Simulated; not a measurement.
# TaN: further runs on a relaxed guess, part 3 of 3

The task, for TaN: see whether it has a gap, which orbitals make up the states near it and how charge is shared, tighten the relaxation, test it by its phonons and get its elastic tensor.

DFT PBE, scalar-relativistic, plane waves, PAW. The steps go on from the part before.

**8. Strained cells: the elastic tensor**

input.yaml reads:

```yaml
crystal:
  lattice:
    - [2.9504577409, 0.0, 0.0]
    - [-1.4752288704, 2.5551713564, 0.0]
    - [0.0, 0.0, 2.8973744593]
  atoms:
    - { symbol: Ta, position: [0.3333333333, 0.6666666667, 0.5] }
    - { symbol: "N", position: [0.0, 0.0, 0.0] }
basis:
  ecutwfc: 420
kpoints:
  mp_grid: { grid: [21, 21, 20] }
hamiltonian:
  xc: pbe
scf:
  occupations: { method: fermi_dirac, width: 0.15 }
output:
  forces: true
  stress: true
  eigenvalues: true
elastic:
  mode: relaxed_ion
  amplitude: 0.005
```

Launch:

```bash
$ dft run input.yaml --threads 1 --pin off --max-ram 2048MiB --backend cpu --events-out ev --progress --plain --runs-dir out
```

The program printed:

```text
Warning: RAYON_NUM_THREADS=1 ignored (pool sized by the plan → 1); use --threads N
band count auto-derived: 14 (N_el = 18.0; filled up to band 9; 13 by the electrons, moments and atoms)
Engine: dft, x86_64-unknown-linux-gnu
Pseudopotentials: kind: paw
Pseudopotential: Ta, paw, valence charge 13, recommended cutoff 420 eV (normal), Ta.paw
Pseudopotential: N, paw, valence charge 5, recommended cutoff 420 eV (normal), N.paw
Functional definition: PBE
  parameter kappa = 0.804
  parameter beta = 0.06672455060314922
  exchange = pbe_x(kappa = kappa, mu = beta*pi^2/3)
  correlation = pbe_c(beta = beta)
Crystal: 2 atoms, lattice volume = 21.843 Å³
Basis set: ecut = 420 eV, 405 PW (Γ), exchange–correlation on 40×40×40 points (8 copies of the dense FFT grid, shifted against one another)
Bands: 14, of which v1, the nominal top of the filled ones, is band 9 counted from 1 (8 counted from 0)
Symmetry: 12 space group operations
Space group: P-6m2 (ITA 187), of the structure as read, at distance tolerance 2.8e-5 Å
k-points: 528 of 8820 (time reversal used)
Non-local potential: Ta, projectors of the file, l = 0: 3, l = 1: 2, l = 2: 2, l = 3: 1
Non-local potential: N, projectors of the file, l = 0: 2, l = 1: 2, l = 2: 1
PAW form: soft (Blöchl's): semilocal exchange-correlation on the pseudo side does not see the compensation charge
PAW one-centre angular grid: Ta, 590 points (default); XC on 64 Gauss nodes
PAW one-centre angular grid: N, 110 points (default); XC on 64 Gauss nodes
Initial density: superposition of atomic densities (neutral atoms: chi_scale 0, normalization atom), corrected by the library's trained network
Initial wavefunctions: pseudopotential atomic-orbital guess
Functional: x = pbe(κ = 0.804, μ = 0.2195149727645171), c = pbe(β = 0.06672455060314922)
SCF iter   1: F=—  HF=-10318.531281 eV  |F-HF|=—  |Δ(HF+E_count)|=         —  Δρ=7.71e-3  dr2=5.58e-3  ethr=1.77e-3  ⟨swp⟩=5.3  Hψ=37297  notcnv=0
preconditioner: auto → none  [metal: Δε(μ)=0.061 eV  Ē_g=11.811 eV  σ=0.150 eV  W_gap=0.10  n_scr=8 (ndim 8)  ℏωp=25.1 eV  f_vac=0.000  D(μ)=0.11/eV (n_scr^D=0)  sad-step TF]
SCF iter   2: F=—  HF=-10318.532292 eV  |F-HF|=—  |Δ(HF+E_count)|=   1.01e-3  Δρ=4.70e-3  dr2=2.67e-3  ethr=3.10e-5  ⟨swp⟩=1.6  Hψ=12508  notcnv=0
SCF iter   3: F=—  HF=-10318.532667 eV  |F-HF|=—  |Δ(HF+E_count)|=   3.75e-4  Δρ=6.73e-4  dr2=4.72e-5  ethr=1.48e-5  ⟨swp⟩=2.4  Hψ=11210  notcnv=0
SCF iter   4: F=—  HF=-10318.532672 eV  |F-HF|=—  |Δ(HF+E_count)|=   4.54e-6  Δρ=1.15e-4  dr2=2.85e-6  ethr=2.62e-7  ⟨swp⟩=2.0  Hψ=11257  notcnv=0
SCF iter   5: F=—  HF=-10318.532671 eV  |F-HF|=—  |Δ(HF+E_count)|=   9.45e-7  Δρ=1.85e-5  dr2=3.85e-8  ethr=1.58e-8  ⟨swp⟩=2.0  Hψ=11287  notcnv=0
SCF iter   6: F=—  HF=-10318.532671 eV  |F-HF|=—  |Δ(HF+E_count)|=   1.20e-7  Δρ=2.36e-6  dr2=3.55e-10  ethr=2.14e-10  ⟨swp⟩=2.0  Hψ=12115  notcnv=0
SCF iter   7: F=—  HF=-10318.532671 eV  |F-HF|=—  |Δ(HF+E_count)|=  5.64e-10  Δρ=2.71e-7  dr2=1.43e-11  ethr=1.97e-12  ⟨swp⟩=2.0  Hψ=10073  notcnv=0
SCF iter   8: F=—  HF=-10318.532671 eV  |F-HF|=—  |Δ(HF+E_count)|=  3.64e-12  Δρ=3.62e-8  dr2=1.82e-13  ethr=7.95e-14 (applied; sched 1.00e-12)  ⟨swp⟩=2.6  Hψ=10327  notcnv=0
SCF iter   9: F=-10318.532671 eV  HF=-10318.532671 eV  |F-HF|=7.28e-12  |Δ(HF+E_count)|=  5.46e-12  Δρ=5.86e-9  dr2=5.44e-15  ethr=1.00e-12  ⟨swp⟩=4.1  Hψ=22615  notcnv=0
the search or the solves at the SCF's close seem to have found levels that the self-consistency loop had missed (the run counts 1). By its estimate they hold under 1e-12 electrons; where the run keeps them, the occupations were computed again with them
SCF 1 converged in 9 iterations: F = -10318.532671 eV  dr2 = 5.44e-15
Crystal: 2 atoms, lattice volume = 21.625 Å³
Symmetry: 4 space group operations
k-points: 1331 of 8820 (time reversal used)
Initial density: handed on by an earlier stage of this run
Initial wavefunctions: pseudopotential atomic-orbital guess (no wavefunctions were taken with the density)
iter 1 solved again at ethr=2.39e-4 eV; its pass at ethr=3.10e-3 eV (dr2=4.30e-2 eV) is discarded
SCF iter   1: F=—  HF=-10318.548369 eV  |F-HF|=—  |Δ(HF+E_count)|=         —  Δρ=1.62e-2  dr2=4.22e-2  ethr=2.39e-4  ⟨swp⟩=1.0  Hψ=120231  notcnv=0
preconditioner: auto → none  [metal: Δε(μ)=0.037 eV  Ē_g=11.971 eV  σ=0.150 eV  W_gap=0.06  n_scr=8 (ndim 8)  ℏωp=25.3 eV  f_vac=0.000  D(μ)=0.10/eV (n_scr^D=0)]
SCF iter   2: F=—  HF=-10318.529408 eV  |F-HF|=—  |Δ(HF+E_count)|=   1.90e-2  Δρ=4.90e-3  dr2=2.91e-3  ethr=2.35e-4  ⟨swp⟩=3.0  Hψ=30656  notcnv=0
SCF iter   3: F=—  HF=-10318.528198 eV  |F-HF|=—  |Δ(HF+E_count)|=   1.21e-3  Δρ=7.37e-4  dr2=4.47e-5  ethr=1.62e-5  ⟨swp⟩=2.1  Hψ=28608  notcnv=0
SCF iter   4: F=—  HF=-10318.528211 eV  |F-HF|=—  |Δ(HF+E_count)|=   1.25e-5  Δρ=8.71e-5  dr2=6.44e-7  ethr=2.48e-7  ⟨swp⟩=2.6  Hψ=30978  notcnv=0
SCF iter   5: F=—  HF=-10318.528211 eV  |F-HF|=—  |Δ(HF+E_count)|=   1.13e-7  Δρ=1.79e-5  dr2=1.74e-8  ethr=3.58e-9  ⟨swp⟩=2.4  Hψ=27101  notcnv=0
SCF iter   6: F=—  HF=-10318.528211 eV  |F-HF|=—  |Δ(HF+E_count)|=   7.28e-9  Δρ=2.41e-6  dr2=3.72e-10  ethr=9.65e-11  ⟨swp⟩=2.1  Hψ=28961  notcnv=0
SCF iter   7: F=—  HF=-10318.528211 eV  |F-HF|=—  |Δ(HF+E_count)|=  5.28e-11  Δρ=2.71e-7  dr2=5.64e-12  ethr=2.07e-12  ⟨swp⟩=2.2  Hψ=28693  notcnv=0
SCF iter   8: F=—  HF=-10318.528211 eV  |F-HF|=—  |Δ(HF+E_count)|=  1.82e-12  Δρ=3.95e-8  dr2=1.58e-13  ethr=3.13e-14 (applied; sched 1.00e-12)  ⟨swp⟩=2.5  Hψ=30021  notcnv=0
SCF iter   9: F=-10318.528211 eV  HF=-10318.528211 eV  |F-HF|=1.82e-12  |Δ(HF+E_count)|=  1.82e-12  Δρ=6.25e-9  dr2=4.36e-15  ethr=1.00e-12  ⟨swp⟩=4.0  Hψ=57724  notcnv=0
SCF 2 converged in 9 iterations: F = -10318.528211 eV  dr2 = 4.36e-15
relax step   1: F+E_penalty+E_count = -10318.52821085 eV  Δ(F+E_penalty+E_count) = +0.000e0 eV  max|allowed force component| = 1.700e-2 eV/Å  Δτ_max = 0.0000 Å  (9 SCF iters, accepted)
Initial wavefunctions: those handed on with the density
iter 1 solved again at ethr=5.16e-9 eV; its pass at ethr=3.10e-3 eV (dr2=9.28e-7 eV) is discarded
SCF iter   1: F=—  HF=-10318.528213 eV  |F-HF|=—  |Δ(HF+E_count)|=         —  Δρ=7.46e-5  dr2=9.39e-7  ethr=5.16e-9  ⟨swp⟩=1.7  Hψ=95777  notcnv=0
preconditioner: auto → none  [metal: Δε(μ)=0.018 eV  Ē_g=11.931 eV  σ=0.150 eV  W_gap=0.03  n_scr=8 (ndim 8)  ℏωp=25.3 eV  f_vac=0.000  D(μ)=0.10/eV (n_scr^D=0)]
SCF iter   2: F=—  HF=-10318.528222 eV  |F-HF|=—  |Δ(HF+E_count)|=   8.31e-6  Δρ=2.77e-5  dr2=7.31e-8  ethr=5.16e-9  ⟨swp⟩=2.1  Hψ=22716  notcnv=0
SCF iter   3: F=—  HF=-10318.528222 eV  |F-HF|=—  |Δ(HF+E_count)|=   1.67e-9  Δρ=7.73e-6  dr2=3.55e-9  ethr=4.06e-10  ⟨swp⟩=2.5  Hψ=25732  notcnv=0
SCF iter   4: F=—  HF=-10318.528222 eV  |F-HF|=—  |Δ(HF+E_count)|=   1.52e-9  Δρ=4.49e-7  dr2=2.38e-11  ethr=1.97e-11  ⟨swp⟩=1.7  Hψ=24922  notcnv=0
SCF iter   5: F=—  HF=-10318.528222 eV  |F-HF|=—  |Δ(HF+E_count)|=    0.00e0  Δρ=9.52e-8  dr2=5.27e-13  ethr=1.32e-13 (applied; sched 1.00e-12)  ⟨swp⟩=2.0  Hψ=29013  notcnv=0
SCF iter   6: F=-10318.528222 eV  HF=-10318.528222 eV  |F-HF|=9.09e-12  |Δ(HF+E_count)|=  1.82e-12  Δρ=1.58e-8  dr2=1.08e-14  ethr=1.00e-12  ⟨swp⟩=4.1  Hψ=60178  notcnv=0
SCF 3 converged in 6 iterations: F = -10318.528222 eV  dr2 = 1.08e-14
relax step   2: F+E_penalty+E_count = -10318.52822160 eV  Δ(F+E_penalty+E_count) = -1.075e-5 eV  max|allowed force component| = 4.223e-3 eV/Å  Δτ_max = 0.0005 Å  (6 SCF iters, accepted)
SCF iter   1: F=—  HF=-10318.528214 eV  |F-HF|=—  |Δ(HF+E_count)|=         —  Δρ=2.47e-5  dr2=1.03e-7  ethr=5.70e-9  ⟨swp⟩=5.2  Hψ=84030  notcnv=0
SCF iter   2: F=—  HF=-10318.528222 eV  |F-HF|=—  |Δ(HF+E_count)|=   8.58e-6  Δρ=9.17e-6  dr2=7.97e-9  ethr=5.72e-10  ⟨swp⟩=2.5  Hψ=35863  notcnv=0
SCF iter   3: F=—  HF=-10318.528222 eV  |F-HF|=—  |Δ(HF+E_count)|=  2.16e-10  Δρ=2.56e-6  dr2=3.90e-10  ethr=4.43e-11  ⟨swp⟩=2.4  Hψ=26284  notcnv=0
SCF iter   4: F=—  HF=-10318.528222 eV  |F-HF|=—  |Δ(HF+E_count)|=  1.76e-10  Δρ=1.70e-7  dr2=3.52e-12  ethr=2.17e-12  ⟨swp⟩=1.5  Hψ=23530  notcnv=0
iter 5 did not close the SCF: its close was put off for the readings that it lacked (scf_convergence_deferred on its scf_iter line)
SCF iter   5: F=-10318.528222 eV  HF=-10318.528222 eV  |F-HF|=5.46e-12  |Δ(HF+E_count)|=  7.28e-12  Δρ=4.02e-8  dr2=8.77e-14  ethr=1.95e-14 (applied; sched 1.00e-12)  ⟨swp⟩=2.0  Hψ=29065  notcnv=0  defer=2
iter 6 did not close the SCF: its close was put off for the readings that it lacked (scf_convergence_deferred on its scf_iter line)
SCF iter   6: F=-10318.528222 eV  HF=-10318.528222 eV  |F-HF|=1.82e-12  |Δ(HF+E_count)|=    0.00e0  Δρ=4.71e-9  dr2=1.11e-15  ethr=5.56e-16 (applied; sched 1.00e-12)  ⟨swp⟩=2.1  Hψ=30700  notcnv=0  defer=35
iter 7 did not close the SCF: its close was put off for the readings that it lacked (scf_convergence_deferred on its scf_iter line)
SCF iter   7: F=-10318.528222 eV  HF=-10318.528222 eV  |F-HF|=3.64e-12  |Δ(HF+E_count)|=  3.64e-12  Δρ=5.59e-10  dr2=2.04e-17  ethr=5.56e-16 (applied; sched 1.00e-12)  ⟨swp⟩=1.0  Hψ=18599  notcnv=0  defer=35
iter 8 did not close the SCF: its close was put off for the readings that it lacked (scf_convergence_deferred on its scf_iter line)
SCF iter   8: F=-10318.528222 eV  HF=-10318.528222 eV  |F-HF|=3.64e-12  |Δ(HF+E_count)|=    0.00e0  Δρ=9.22e-11  dr2=9.39e-19  ethr=5.56e-16 (applied; sched 1.00e-12)  ⟨swp⟩=1.0  Hψ=18599  notcnv=0  defer=35
SCF iter   9: F=-10318.528222 eV  HF=-10318.528222 eV  |F-HF|=3.64e-12  |Δ(HF+E_count)|=  1.82e-12  Δρ=1.90e-11  dr2=4.24e-20  ethr=1.00e-12  ⟨swp⟩=1.0  Hψ=42557  notcnv=0
SCF 4 converged in 9 iterations: F = -10318.528222 eV  dr2 = 4.24e-20
relax step   3: F+E_penalty+E_count = -10318.52822231 eV  Δ(F+E_penalty+E_count) = -7.065e-7 eV  max|allowed force component| = 3.045e-6 eV/Å  Δτ_max = 0.0002 Å  (9 SCF iters, accepted)
[... from here on, the SCF cycles and remarks between the steps are left out ...]
relax step   1: F+E_penalty+E_count = -10318.53156228 eV  Δ(F+E_penalty+E_count) = +0.000e0 eV  max|allowed force component| = 7.968e-3 eV/Å  Δτ_max = 0.0000 Å  (8 SCF iters, accepted)
relax step   2: F+E_penalty+E_count = -10318.53156481 eV  Δ(F+E_penalty+E_count) = -2.532e-6 eV  max|allowed force component| = 5.297e-5 eV/Å  Δτ_max = 0.0003 Å  (10 SCF iters, accepted)
relax step   3: F+E_penalty+E_count = -10318.53156481 eV  Δ(F+E_penalty+E_count) = -1.182e-10 eV  max|allowed force component| = 1.848e-8 eV/Å  Δτ_max = 0.0000 Å  (8 SCF iters, accepted)
relax step   1: F+E_penalty+E_count = -10318.53159269 eV  Δ(F+E_penalty+E_count) = +0.000e0 eV  max|allowed force component| = 6.939e-3 eV/Å  Δτ_max = 0.0000 Å  (8 SCF iters, accepted)
relax step   2: F+E_penalty+E_count = -10318.53159464 eV  Δ(F+E_penalty+E_count) = -1.943e-6 eV  max|allowed force component| = 8.695e-5 eV/Å  Δτ_max = 0.0003 Å  (10 SCF iters, accepted)
relax step   3: F+E_penalty+E_count = -10318.53159464 eV  Δ(F+E_penalty+E_count) = -2.983e-10 eV  max|allowed force component| = 2.708e-8 eV/Å  Δτ_max = 0.0000 Å  (9 SCF iters, accepted)
relax step   1: F+E_penalty+E_count = -10318.52842359 eV  Δ(F+E_penalty+E_count) = +0.000e0 eV  max|allowed force component| = 1.289e-2 eV/Å  Δτ_max = 0.0000 Å  (9 SCF iters, accepted)
relax step   2: F+E_penalty+E_count = -10318.52843034 eV  Δ(F+E_penalty+E_count) = -6.749e-6 eV  max|allowed force component| = 7.615e-5 eV/Å  Δτ_max = 0.0005 Å  (6 SCF iters, accepted)
relax step   3: F+E_penalty+E_count = -10318.52843034 eV  Δ(F+E_penalty+E_count) = -2.419e-10 eV  max|allowed force component| = 1.053e-7 eV/Å  Δτ_max = 0.0000 Å  (8 SCF iters, accepted)
relax step   1: F+E_penalty+E_count = -10318.53107598 eV  Δ(F+E_penalty+E_count) = +0.000e0 eV  max|allowed force component| = 2.366e-3 eV/Å  Δτ_max = 0.0000 Å  (8 SCF iters, accepted)
relax step   2: F+E_penalty+E_count = -10318.53107619 eV  Δ(F+E_penalty+E_count) = -2.116e-7 eV  max|allowed force component| = 5.721e-4 eV/Å  Δτ_max = 0.0001 Å  (9 SCF iters, accepted)
relax step   3: F+E_penalty+E_count = -10318.53107620 eV  Δ(F+E_penalty+E_count) = -1.329e-8 eV  max|allowed force component| = 8.504e-6 eV/Å  Δτ_max = 0.0000 Å  (9 SCF iters, accepted)
relax step   1: F+E_penalty+E_count = -10318.53226385 eV  Δ(F+E_penalty+E_count) = +0.000e0 eV  max|allowed force component| = 5.920e-4 eV/Å  Δτ_max = 0.0000 Å  (8 SCF iters, accepted)
relax step   2: F+E_penalty+E_count = -10318.53226387 eV  Δ(F+E_penalty+E_count) = -1.405e-8 eV  max|allowed force component| = 1.873e-5 eV/Å  Δτ_max = 0.0000 Å  (9 SCF iters, accepted)
relax step   1: F+E_penalty+E_count = -10318.53226385 eV  Δ(F+E_penalty+E_count) = +0.000e0 eV  max|allowed force component| = 5.920e-4 eV/Å  Δτ_max = 0.0000 Å  (8 SCF iters, accepted)
relax step   2: F+E_penalty+E_count = -10318.53226387 eV  Δ(F+E_penalty+E_count) = -1.325e-8 eV  max|allowed force component| = 1.428e-4 eV/Å  Δτ_max = 0.0000 Å  (9 SCF iters, accepted)
SCF iter   1: F=—  HF=-10318.532254 eV  |F-HF|=—  |Δ(HF+E_count)|=         —  Δρ=1.26e-6  dr2=1.81e-10  ethr=6.95e-12  ⟨swp⟩=6.2  Hψ=175902  notcnv=0
SCF iter   2: F=—  HF=-10318.532264 eV  |F-HF|=—  |Δ(HF+E_count)|=   1.01e-5  Δρ=5.77e-7  dr2=2.78e-11  ethr=1.00e-12  ⟨swp⟩=2.0  Hψ=72525  notcnv=0
SCF iter   3: F=—  HF=-10318.532264 eV  |F-HF|=—  |Δ(HF+E_count)|=  1.82e-12  Δρ=2.92e-7  dr2=5.87e-12  ethr=1.54e-13 (applied; sched 1.00e-12)  ⟨swp⟩=1.0  Hψ=32473  notcnv=0
SCF iter   4: F=—  HF=-10318.532264 eV  |F-HF|=—  |Δ(HF+E_count)|=  1.82e-12  Δρ=5.28e-8  dr2=2.15e-13  ethr=3.26e-14 (applied; sched 1.00e-12)  ⟨swp⟩=1.0  Hψ=32573  notcnv=0
iter 5 did not close the SCF: its close was put off for the readings that it lacked (scf_convergence_deferred on its scf_iter line)
SCF iter   5: F=-10318.532264 eV  HF=-10318.532264 eV  |F-HF|=0.00e0  |Δ(HF+E_count)|=    0.00e0  Δρ=1.10e-8  dr2=8.77e-15  ethr=1.20e-15 (applied; sched 1.00e-12)  ⟨swp⟩=2.6  Hψ=44502  notcnv=0
iter 6 did not close the SCF: its close was put off for the readings that it lacked (scf_convergence_deferred on its scf_iter line)
SCF iter   6: F=-10318.532264 eV  HF=-10318.532264 eV  |F-HF|=5.46e-12  |Δ(HF+E_count)|=  9.09e-12  Δρ=3.06e-9  dr2=6.63e-16  ethr=5.56e-16 (applied; sched 1.00e-12)  ⟨swp⟩=1.0  Hψ=32473  notcnv=0
iter 7 did not close the SCF: its close was put off for the readings that it lacked (scf_convergence_deferred on its scf_iter line)
SCF iter   7: F=-10318.532264 eV  HF=-10318.532264 eV  |F-HF|=0.00e0  |Δ(HF+E_count)|=  5.46e-12  Δρ=9.66e-10  dr2=7.33e-17  ethr=5.56e-16 (applied; sched 1.00e-12)  ⟨swp⟩=1.0  Hψ=32473  notcnv=0
iter 8 did not close the SCF: its close was put off for the readings that it lacked (scf_convergence_deferred on its scf_iter line)
SCF iter   8: F=-10318.532264 eV  HF=-10318.532264 eV  |F-HF|=5.46e-12  |Δ(HF+E_count)|=  1.82e-12  Δρ=2.91e-10  dr2=5.95e-18  ethr=5.56e-16 (applied; sched 1.00e-12)  ⟨swp⟩=1.0  Hψ=32473  notcnv=0
SCF iter   9: F=-10318.532264 eV  HF=-10318.532264 eV  |F-HF|=0.00e0  |Δ(HF+E_count)|=  1.82e-12  Δρ=4.25e-11  dr2=1.44e-19  ethr=1.00e-12  ⟨swp⟩=1.0  Hψ=74251  notcnv=0
SCF 31 converged in 9 iterations: F = -10318.532264 eV  dr2 = 1.44e-19
relax step   3: F+E_penalty+E_count = -10318.53226387 eV  Δ(F+E_penalty+E_count) = -8.167e-10 eV  max|allowed force component| = 1.112e-6 eV/Å  Δτ_max = 0.0000 Å  (9 SCF iters, accepted)
iter 1 solved again at ethr=1.00e-12 eV; its pass at ethr=3.10e-3 eV (dr2=6.14e-11 eV) is discarded
SCF iter   1: F=—  HF=-10318.532254 eV  |F-HF|=—  |Δ(HF+E_count)|=         —  Δρ=9.44e-7  dr2=6.28e-11  ethr=1.00e-12  ⟨swp⟩=2.6  Hψ=187508  notcnv=0
Step cancelled. What follows is not a result of the run: it is the report of the last solve that finished, which converged after 9 SCF iterations.
Free energy (F): -10318.532264 eV
Harris-Foulkes:  -10318.532264 eV  (|F-HF|=0.00e0)
Internal energy: -10318.522994 eV  (E = F + TS)
E sigma→0 (E₀):  -10318.527629 eV
Entropy (-TS):   -0.009270 eV (-4.635 meV/atom)
Fermi energy:    19.980725 eV
--- Per-component energies (eV) ---
  E_band       = -57.064878
  E_kinetic    = 498.786191
  E_local      = -612.064315  (includes V_loc(G=0)·N_el)
  E_nonlocal   = 59.584594
  E_hartree    = 205.691341
  E_xc         = -279.824137
  E_vxc        = -282.203620  (∫ρ·V_xc dr)
  E_paw        = -8524.120802  (= ΣΔE_a)
  E_vpaw       = -132.550620  (= ΣTr[D̂ρ^β])
  E_aug_tail   = 0.000210  (compensation charges beyond the density's cutoff)
  E_ewald      = -1666.576076
  E_smearing   = -0.009270  (= −TS)
  E_closure    = 0.000000  (closes the sum)
  Σ components = -10318.532264   (vs F -10318.532264, Δ=0.00e0)
--- Forces (eV/Å), atoms counted from 1 ---
  atom   1  Ta     0.00000000     0.00000001     0.00000111
  atom   2  N      0.00000000    -0.00000001    -0.00000111
  max |Σ_I F_I| component: 2.03e-10 eV/Å
End of that report.
Error: SIGTERM received: cancelled by the caller after 1 completed SCF iterations
```

Run time: 11 min. Hardware: 1 thread of Intel Xeon 6975P-C (Granite Rapids), shared host.

The run hit its time limit, so its numbers aren't used.

**9. Results**

What follows sums up all 3 parts.

| quantity | value |
| --- | --- |
| gap | none (metal) |
| states at the Fermi level | 0.06 per eV per cell |
| Bader charges | Ta +1.60, N -1.60 e |
| optical modes at Γ | 511 to 530 cm⁻¹ |

**Reading.** It comes out metallic. Of the projected weight within 0.25 eV of the Fermi level, the largest part is Ta 5d (95 %). Charge transfer between the atoms is strong (Bader charges up to 1.6 e). All optical modes at Γ are real, so no distortion that keeps the cell lowers the energy to second order; that says nothing of other wave vectors. These runs have no spin-orbit coupling; with Ta it would split and shift bands. In a metal such response values depend on mesh and smearing, which were not converged here.
